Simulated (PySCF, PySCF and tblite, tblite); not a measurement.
# 5-bromo-2-thiophenecarboxylic acid (C5H3BrO2S): a path driven as rotation about a bond, and NMR exchange

How fast is rotation about a bond in 5-bromo-2-thiophenecarboxylic acid (C5H3BrO2S) (`O=C(O)c1ccc(Br)s1`), and when do the exchanging lines merge?

Computed with tblite 0.8.0 (tight binding) and PySCF 2.14.0 (DFT, with response routines of our own); each step states its level. Atoms count from 0 throughout.

## Step 1: The starting structure

12 atoms, charge 0, multiplicity 1; geometry from: force field or distance geometry start.

Bonds of the start (Å): C1–C3 1.45, C1–O2 1.35, C3–C4 1.38, C3–S8 1.72, C4–C5 1.42, C4–H10 1.09, C5–C6 1.37, C5–H11 1.08, C6–Br7 1.92, C6–S8 1.69, O0–C1 1.21, O2–H9 0.99.

## Step 2: GFN2-xTB relaxation, start minimum

What the job is given:

```
{"job": {"xc": "GFN2-xTB", "basis": "xTB", "kind": "relax"}, "charge": 0, "multiplicity": 1}
O     -2.636400    -0.642100    -0.569200
C     -1.893800     0.103400     0.038200
O     -2.390100     1.067900     0.838300
C     -0.444500     0.067000     0.031200
C      0.350800    -0.827400    -0.663600
C      1.741000    -0.602200    -0.467300
C      1.953200     0.448800     0.391600
Br     3.693300     1.056900     0.924400
S      0.523000     1.148900     0.950400
H     -3.370600     0.963400     0.735800
H     -0.058900    -1.602200    -1.313100
H      2.534200    -1.183100    -0.922800
```

Started as:

```
$ OMP_NUM_THREADS=1 python ens_run.py task.json out
```

The driver reads the study from task.json and runs its stages one after another.

Log:

```text
step      E/eV     max force
  0    -753.25134    1.294
  1    -753.31827    0.639
  2    -753.33104    0.649
  3    -753.34083    0.285
  4    -753.35204    0.351
  5    -753.35800    0.275
  6    -753.36115    0.169
  7    -753.36318    0.115
  8    -753.36416    0.096
  9    -753.36466    0.054
 10    -753.36505    0.058
 11    -753.36533    0.049
 12    -753.36547    0.030
 13    -753.36557    0.029
 14    -753.36567    0.037
 15    -753.36580    0.036
 16    -753.36591    0.030
 17    -753.36599    0.029
 18    -753.36608    0.031
 19    -753.36620    0.039
 20    -753.36633    0.033
 21    -753.36643    0.025
 22    -753.36650    0.020
 23    -753.36655    0.027
 24    -753.36660    0.029
 25    -753.36665    0.022
 26    -753.36670    0.018
 27    -753.36673    0.017
 28    -753.36675    0.012
 29    -753.36676    0.007
 30    -753.36677    0.005
 31    -753.36677    0.005
 32    -753.36677    0.004
 33    -753.36677    0.004
 34    -753.36677    0.003
 35    -753.36677    0.002
```

Relaxing gained 0.115 eV and moved the atoms by 0.05 Å on average (rms).

## Step 3: Relaxed scan, rotation

What the job is given:

```
{"job": {"xc": "GFN2-xTB", "basis": "xTB", "coordinate": [["t", [0, 1, 2, 9], 0.5], ["t", [3, 1, 2, 9], 0.5]], "kind": "drive"}, "charge": 0, "multiplicity": 1}
O     -2.598227    -0.669999    -0.596119
C     -1.890487     0.077983     0.029668
O     -2.369128     1.051778     0.820825
C     -0.433280     0.040131     0.022918
C      0.361992    -0.832314    -0.676745
C      1.730912    -0.610385    -0.472440
C      1.949353     0.432670     0.383789
Br     3.618527     1.076929     0.938089
S      0.495347     1.163225     0.956165
H     -3.338495     1.051022     0.804235
H     -0.044600    -1.599345    -1.310130
H      2.519283    -1.182381    -0.926282
```

Log:

```text
point  coordinate     E/eV
  0    -75.600     -753.33509
  1    -61.000     -753.25094
  2    -46.200     -753.12892
  3    -31.100     -752.99698
  4    -15.700     -752.88555
  5     -0.300     -752.82092
  6     15.300     -752.81914
  7     30.500     -752.86596
  8     45.600     -752.93682
  9     60.600     -753.00651
 10     75.300     -753.05325
 11     90.000     -753.06789
```

The highest point is number 6, 11.9 kcal/mol above the first.

## Step 4: Nudged elastic band, leg 1

The job, as its differences from that of step 3:

```diff
@@ -1,2 +1,2 @@
-{"job": {"xc": "GFN2-xTB", "basis": "xTB", "coordinate": [["t", [0, 1, 2, 9], 0.5], ["t", [3, 1, 2, 9], 0.5]], "kind": "drive"}, "charge": 0, "multiplicity": 1}
+{"job": {"xc": "GFN2-xTB", "basis": "xTB", "kind": "neb"}, "charge": 0, "multiplicity": 1}
 O     -2.598227    -0.669999    -0.596119
```

Log:

```text
image   E - E0 / eV
  0       0.0000
  1       0.0538
  2       0.3226
  3       0.5531
  4       0.4620
  5       0.3108
  6       0.2929
```

The highest point is number 3, 12.8 kcal/mol above the first.

## Step 5: Saddle search, leg 1

What the job is given:

```
{"job": {"xc": "GFN2-xTB", "basis": "xTB", "kind": "saddle"}, "charge": 0, "multiplicity": 1}
O     -2.612853    -0.688274    -0.799632
C     -1.954858     0.085284    -0.162245
O     -2.507533     1.153037     0.502673
C     -0.500079     0.035361    -0.073122
C      0.340002    -0.860272    -0.688799
C      1.692612    -0.622302    -0.414759
C      1.859225     0.454345     0.412675
Br     3.492708     1.122792     1.039819
S      0.374037     1.201670     0.866783
H     -2.664636     0.973662     1.433690
H     -0.027895    -1.650435    -1.316959
H      2.509270    -1.204867    -0.800124
```

Log:

```text
step      E/eV     max force
  0    -752.81363   0.0516
  1    -752.81321   0.0348
  2    -752.81323   0.0030
lowest wavenumbers (cm-1): -553.2 68.3 81.2 100.8 209.3 233.8
```

Point group C1; 1 imaginary mode, 553i cm⁻¹, carried by H9, O2. Steps downhill from it reached both ends.

## Step 6: Shieldings, start: PBE0/pcSseg-1 in chloroform

What the job is given:

```
{"job": {"kind": "nmr", "xc": "PBE0", "basis": "pcSseg-1", "solvent": "chloroform", "pop": false}, "charge": 0, "multiplicity": 1}
O     -2.598227    -0.669999    -0.596119
C     -1.890487     0.077983     0.029668
O     -2.369128     1.051778     0.820825
C     -0.433280     0.040131     0.022918
C      0.361992    -0.832314    -0.676745
C      1.730912    -0.610385    -0.472440
C      1.949353     0.432670     0.383789
Br     3.618527     1.076929     0.938089
S      0.495347     1.163225     0.956165
H     -3.338495     1.051022     0.804235
H     -0.044600    -1.599345    -1.310130
H      2.519283    -1.182381    -0.926282
```

Log:

```text
coarse grid: 57328 points
cycle   1  E = -3313.8297225192  dE =  7.281e-01  |g| = 1.155e+00  |ddm| = 4.039e+00
cycle   2  E = -3313.4904480353  dE =  3.393e-01  |g| = 1.659e+00  |ddm| = 2.485e+00
cycle   3  E = -3313.9772962907  dE = -4.868e-01  |g| = 3.787e-01  |ddm| = 2.007e+00
cycle   4  E = -3313.9993206630  dE = -2.202e-02  |g| = 1.432e-01  |ddm| = 3.625e-01
cycle   5  E = -3314.0026236482  dE = -3.303e-03  |g| = 2.964e-02  |ddm| = 1.029e-01
cycle   6  E = -3314.0027444447  dE = -1.208e-04  |g| = 9.803e-03  |ddm| = 2.552e-02
cycle   7  E = -3314.0027620092  dE = -1.756e-05  |g| = 3.359e-03  |ddm| = 1.081e-02
cycle   8  E = -3314.0027644905  dE = -2.481e-06  |g| = 1.026e-03  |ddm| = 3.651e-03
final grid: 119392 points
cycle   9  E = -3314.0027977415  dE =  6.254e-07  |g| = 1.936e-03  |ddm| = 3.219e-03
cycle  10  E = -3314.0027951702  dE =  2.571e-06  |g| = 3.777e-03  |ddm| = 5.274e-03
cycle  11  E = -3314.0027986460  dE = -3.476e-06  |g| = 2.485e-04  |ddm| = 3.478e-03
cycle  12  E = -3314.0027986567  dE = -1.078e-08  |g| = 2.776e-05  |ddm| = 2.235e-04
cycle  13  E = -3314.0027986569  dE = -1.537e-10  |g| = 6.409e-06  |ddm| = 2.744e-05
converged SCF energy = -3314.0027986569

GIAO shielding tensors (ppm)
atom      isotropic    diamagn.    paramagn.     s11        s22        s33       span
  0 O      -46.854     402.950    -449.804   -239.248   -186.800    285.485    524.733
  1 C       20.962     242.067    -221.105    -75.436     62.998     75.324    150.760
  2 O      133.613     391.776    -258.163     -3.163    150.720    253.283    256.446
  3 C       47.301     264.638    -217.337    -17.187     45.566    113.524    130.712
  4 C       44.618     248.287    -203.669    -37.359     16.965    154.249    191.607
  5 C       48.337     249.666    -201.329    -29.111     39.514    134.610    163.721
  6 C       34.604     260.998    -226.393    -46.388     52.391     97.810    144.198
  7 Br    2045.206    3119.006   -1073.800   1423.686   1870.915   2841.017   1417.331
  8 S      232.060    1055.087    -823.026     56.943    265.904    373.334    316.392
  9 H       24.884      27.476      -2.592     19.739     20.611     34.302     14.563
 10 H       23.508      30.947      -7.439     20.225     24.014     26.286      6.061
 11 H       24.153      29.843      -5.690     19.957     23.519     28.983      9.026
```

It took 24 s on 1 thread of Intel Xeon 6975P-C, shared host; peak memory 1.1 GiB.

Key values: HOMO -7.15 eV, LUMO -1.91 eV; dipole 0.97 D.

## Step 7: Shieldings, saddle of leg 1: PBE0/pcSseg-1 in chloroform

What the job is given:

```
{"job": {"kind": "nmr", "xc": "PBE0", "basis": "pcSseg-1", "solvent": "chloroform", "pop": false}, "charge": 0, "multiplicity": 1}
O     -2.618827    -0.667432    -0.822009
C     -1.958599     0.090929    -0.170010
O     -2.512560     1.144403     0.516551
C     -0.503096     0.036167    -0.081977
C      0.339076    -0.863507    -0.689390
C      1.690850    -0.625510    -0.409195
C      1.855586     0.458354     0.409160
Br     3.485640     1.131898     1.041403
S      0.368883     1.210300     0.850015
H     -2.631424     0.958525     1.452221
H     -0.023787    -1.660682    -1.311962
H      2.508259    -1.213446    -0.784808
```

Log:

```text
coarse grid: 57328 points
cycle   1  E = -3313.8008314592  dE =  7.172e-01  |g| = 1.178e+00  |ddm| = 4.015e+00
cycle   2  E = -3313.4084607734  dE =  3.924e-01  |g| = 1.752e+00  |ddm| = 2.624e+00
cycle   3  E = -3313.9602183275  dE = -5.518e-01  |g| = 3.746e-01  |ddm| = 2.126e+00
cycle   4  E = -3313.9819665952  dE = -2.175e-02  |g| = 1.387e-01  |ddm| = 3.677e-01
cycle   5  E = -3313.9850674187  dE = -3.101e-03  |g| = 2.913e-02  |ddm| = 1.211e-01
cycle   6  E = -3313.9851908077  dE = -1.234e-04  |g| = 9.551e-03  |ddm| = 2.860e-02
cycle   7  E = -3313.9852069369  dE = -1.613e-05  |g| = 3.221e-03  |ddm| = 1.020e-02
cycle   8  E = -3313.9852091923  dE = -2.255e-06  |g| = 1.044e-03  |ddm| = 3.421e-03
final grid: 119392 points
cycle   9  E = -3313.9852407403  dE =  6.732e-07  |g| = 2.011e-03  |ddm| = 3.187e-03
cycle  10  E = -3313.9852378872  dE =  2.853e-06  |g| = 3.997e-03  |ddm| = 5.434e-03
cycle  11  E = -3313.9852416978  dE = -3.811e-06  |g| = 2.053e-04  |ddm| = 3.588e-03
cycle  12  E = -3313.9852417042  dE = -6.422e-09  |g| = 2.185e-05  |ddm| = 1.922e-04
cycle  13  E = -3313.9852417043  dE = -9.186e-11  |g| = 6.539e-06  |ddm| = 2.562e-05
converged SCF energy = -3313.9852417043

GIAO shielding tensors (ppm)
atom      isotropic    diamagn.    paramagn.     s11        s22        s33       span
  0 O     -125.347     402.530    -527.877   -395.650   -272.506    292.116    687.766
  1 C       18.538     241.750    -223.212    -83.560     67.621     71.552    155.112
  2 O      179.287     393.214    -213.926     91.291    179.629    266.942    175.652
  3 C       41.558     266.407    -224.849    -18.148     41.753    101.068    119.216
  4 C       43.935     248.909    -204.974    -37.298     14.103    155.000    192.298
  5 C       47.267     249.866    -202.599    -29.171     38.245    132.728    161.900
  6 C       33.232     261.234    -228.002    -48.338     48.879     99.154    147.491
  7 Br    2034.175    3119.240   -1085.065   1406.810   1864.307   2831.408   1424.598
  8 S      228.178    1055.837    -827.659     54.808    258.200    371.525    316.717
  9 H       26.985      29.948      -2.963     20.691     23.859     36.404     15.712
 10 H       23.480      31.148      -7.668     20.282     24.003     26.156      5.874
 11 H       24.132      29.988      -5.857     19.897     23.491     29.008      9.111
```

Wall time 24 s (1 thread of Intel Xeon 6975P-C, shared host); peak memory 1.1 GiB.

In short: HOMO -7.21 eV, LUMO -2.13 eV; dipole 3.45 D.

## Step 8: Shieldings, end: PBE0/pcSseg-1 in chloroform

What the job is given:

```
{"job": {"kind": "nmr", "xc": "PBE0", "basis": "pcSseg-1", "solvent": "chloroform", "pop": false}, "charge": 0, "multiplicity": 1}
O     -2.582554    -0.795566    -0.859944
C     -2.018102    -0.022248    -0.136057
O     -2.699802     0.856184     0.615463
C     -0.548605     0.006934    -0.030836
C      0.305555    -0.813954    -0.720424
C      1.659773    -0.579674    -0.435367
C      1.823510     0.424107     0.474819
Br     3.446582     1.076517     1.151463
S      0.326668     1.102663     1.000475
H     -2.136379     1.425436     1.156658
H     -0.051428    -1.558597    -1.408004
H      2.479826    -1.118054    -0.873783
```

Log:

```text
coarse grid: 57328 points
cycle   1  E = -3313.8084166595  dE =  7.363e-01  |g| = 1.176e+00  |ddm| = 3.984e+00
cycle   2  E = -3313.4018031076  dE =  4.066e-01  |g| = 1.766e+00  |ddm| = 2.822e+00
cycle   3  E = -3313.9665901282  dE = -5.648e-01  |g| = 3.843e-01  |ddm| = 2.315e+00
cycle   4  E = -3313.9891089288  dE = -2.252e-02  |g| = 1.464e-01  |ddm| = 3.798e-01
cycle   5  E = -3313.9925342114  dE = -3.425e-03  |g| = 3.331e-02  |ddm| = 1.233e-01
cycle   6  E = -3313.9926972401  dE = -1.630e-04  |g| = 9.984e-03  |ddm| = 3.183e-02
cycle   7  E = -3313.9927153794  dE = -1.814e-05  |g| = 3.145e-03  |ddm| = 1.091e-02
cycle   8  E = -3313.9927174918  dE = -2.112e-06  |g| = 1.032e-03  |ddm| = 3.274e-03
final grid: 119392 points
cycle   9  E = -3313.9927523255  dE =  6.597e-07  |g| = 1.990e-03  |ddm| = 3.227e-03
cycle  10  E = -3313.9927495117  dE =  2.814e-06  |g| = 3.949e-03  |ddm| = 5.363e-03
cycle  11  E = -3313.9927532666  dE = -3.755e-06  |g| = 1.978e-04  |ddm| = 3.555e-03
cycle  12  E = -3313.9927532723  dE = -5.692e-09  |g| = 2.013e-05  |ddm| = 1.836e-04
cycle  13  E = -3313.9927532724  dE = -8.868e-11  |g| = 6.968e-06  |ddm| = 2.707e-05
converged SCF energy = -3313.9927532724

GIAO shielding tensors (ppm)
atom      isotropic    diamagn.    paramagn.     s11        s22        s33       span
  0 O      -50.854     402.521    -453.375   -296.823   -163.720    307.982    604.805
  1 C       23.476     242.744    -219.268    -69.825     64.889     75.365    145.190
  2 O      136.599     390.066    -253.467    -12.928    185.355    237.370    250.298
  3 C       43.917     268.985    -225.069    -20.386     46.819    105.318    125.704
  4 C       43.087     249.426    -206.339    -38.213     15.799    151.674    189.887
  5 C       47.179     250.055    -202.876    -30.103     38.395    133.244    163.347
  6 C       36.613     260.800    -224.188    -40.252     55.328     94.763    135.015
  7 Br    2022.022    3119.217   -1097.195   1398.828   1825.371   2841.867   1443.039
  8 S      250.865    1057.271    -806.406     87.338    287.379    377.878    290.540
  9 H       24.512      32.197      -7.684     16.880     27.365     29.291     12.411
 10 H       23.496      31.533      -8.037     20.037     24.131     26.320      6.283
 11 H       24.148      30.015      -5.867     19.921     23.452     29.072      9.150
```

Run time: 24 s. Hardware: 1 thread of Intel Xeon 6975P-C, shared host; peak memory 1.1 GiB.

Key values: HOMO -7.27 eV, LUMO -2.00 eV; dipole 4.47 D.

## Step 9: The path in numbers

What the job is given:

```
{"job": {"smiles": "O=C(O)c1ccc(Br)s1", "charge": 0, "mult": 1, "motion": "rotation", "what": "ester", "atoms": [1, 2], "drives": [{"terms": [["t", [0, 1, 2, 9], 0.5], ["t", [3, 1, 2, 9], 0.5]], "by": 180, "n": 12}], "study": "path", "level": {"kind": "nmr", "xc": "PBE0", "basis": "pcSseg-1", "solvent": "chloroform"}, "fields": [80, 360, 700], "first": 3, "seed": 867, "kind": "path"}, "charge": 0, "multiplicity": 1}
O     -2.598227    -0.669999    -0.596119
C     -1.890487     0.077983     0.029668
O     -2.369128     1.051778     0.820825
C     -0.433280     0.040131     0.022918
C      0.361992    -0.832314    -0.676745
C      1.730912    -0.610385    -0.472440
C      1.949353     0.432670     0.383789
Br     3.618527     1.076929     0.938089
S      0.495347     1.163225     0.956165
H     -3.338495     1.051022     0.804235
H     -0.044600    -1.599345    -1.310130
H      2.519283    -1.182381    -0.926282
```

Log:

```text
stationary points (kcal/mol above the start)
  n  kind          group   xTB      DFT    lowest mode
  0  minimum      Cs       0.00     0.00      64.5
  1  saddle       C1      12.77    10.93    -553.2
  2  minimum      Cs       6.75     6.18      56.0

GFN2-xTB energies: T/K, barrier G, reaction G (kcal/mol), k forward, k back (1/s)
 150.00    11.69     6.50   5.87e-05   1.74e+05
 200.00    11.69     6.50        1.4   1.77e+07
 250.00    11.70     6.49        618   2.92e+08
 298.15    11.71     6.48   3.22e+04   1.81e+09
 350.00    11.74     6.47   6.85e+05   7.46e+09
 400.00    11.76     6.45   6.22e+06   2.08e+10
 500.00    11.84     6.41   1.39e+08   8.78e+10

PBE0/pcSseg-1 + D3(BJ), IEF-PCM chloroform energies: T/K, barrier G, reaction G (kcal/mol), k forward, k back (1/s)
 150.00     9.85     5.93     0.0276   1.19e+07
 200.00     9.86     5.92        141   4.21e+08
 250.00     9.87     5.92   2.48e+04   3.69e+09
 298.15     9.88     5.91   7.12e+05   1.52e+10
 350.00     9.90     5.89   9.57e+06   4.56e+10
 400.00     9.93     5.87   6.25e+07   1.01e+11
 500.00    10.01     5.83    8.8e+08   3.12e+11
```

Barriers by level (kcal/mol; entropies in cal/(mol K)). Zero-point and thermal terms come from xTB in every row. ΔG‡ leaves symmetry out; the rate counts equivalent paths (a factor of 2); effective ΔG‡, where given, is the barrier that would give that rate by Eyring's equation alone:

```
                                     level    ΔE‡  with zero-point    ΔH‡   ΔS‡  ΔG‡ (298 K)  ΔE of reaction  k at 298 K (1/s)  effective ΔG‡
                                  GFN2-xTB  12.77            11.69  11.60  -0.4        11.71            6.75           3.2e+04          11.30
PBE0/pcSseg-1 + D3(BJ), IEF-PCM chloroform  10.93             9.85   9.77  -0.4         9.88            6.18           7.1e+05           9.47
```

Sites that the driver pairs across this motion, and where their lines would merge (no couplings; faster rotations or exchange between molecules can average them sooner):

```
 nucleus      sites: shielding (ppm)  proton frequency (MHz)  spread (Hz)  coalescence (K)  lines at 298 K
$^{13}$C    C3: 47.3; C3 (end): 43.9                     700          596        not given               –
$^{13}$C    C1: 21.0; C1 (end): 23.5                     700          443        not given               –
$^{17}$O  O0: -46.9; O0 (end): -50.9                     700          380        not given               –
$^{13}$C    C6: 34.6; C6 (end): 36.6                     700          354        not given               –
$^{17}$O  O2: 133.6; O2 (end): 136.6                     700          284        not given               –
$^{13}$C    C4: 44.6; C4 (end): 43.1                     700          270        not given               –
 $^{1}$H  H9: 24.88; H9 (end): 24.51                     700          260        not given               –
$^{13}$C    C5: 48.3; C5 (end): 47.2                     700          204        not given               –
```

A dash: the driver gave no coalescence for this row (it judged the minor form too scarce).

Rows that set an atom against itself at the end compare its shielding in the two forms.

Lines of quadrupolar nuclei are broad, so their coalescence could hardly be seen.

## Step 10: Outcome

| quantity | value |
| --- | --- |
| barrier (PBE0/pcSseg-1 + D3(BJ), IEF-PCM chloroform) | ΔE‡ 10.9, ΔG‡(298 K) 9.9 kcal/mol |
| barrier (GFN2-xTB) | ΔE‡ 12.8 kcal/mol |
| rate at 298 K | 7.1e+05 s⁻¹ |
| end of the path | 6.2 kcal/mol from the start |

DFT puts the top 10.9 kcal/mol above the start (xTB: 12.8); the rate from the DFT barrier is 7.1e+05 s⁻¹ at 298 K. An error of 1.4 kcal/mol changes that rate tenfold.
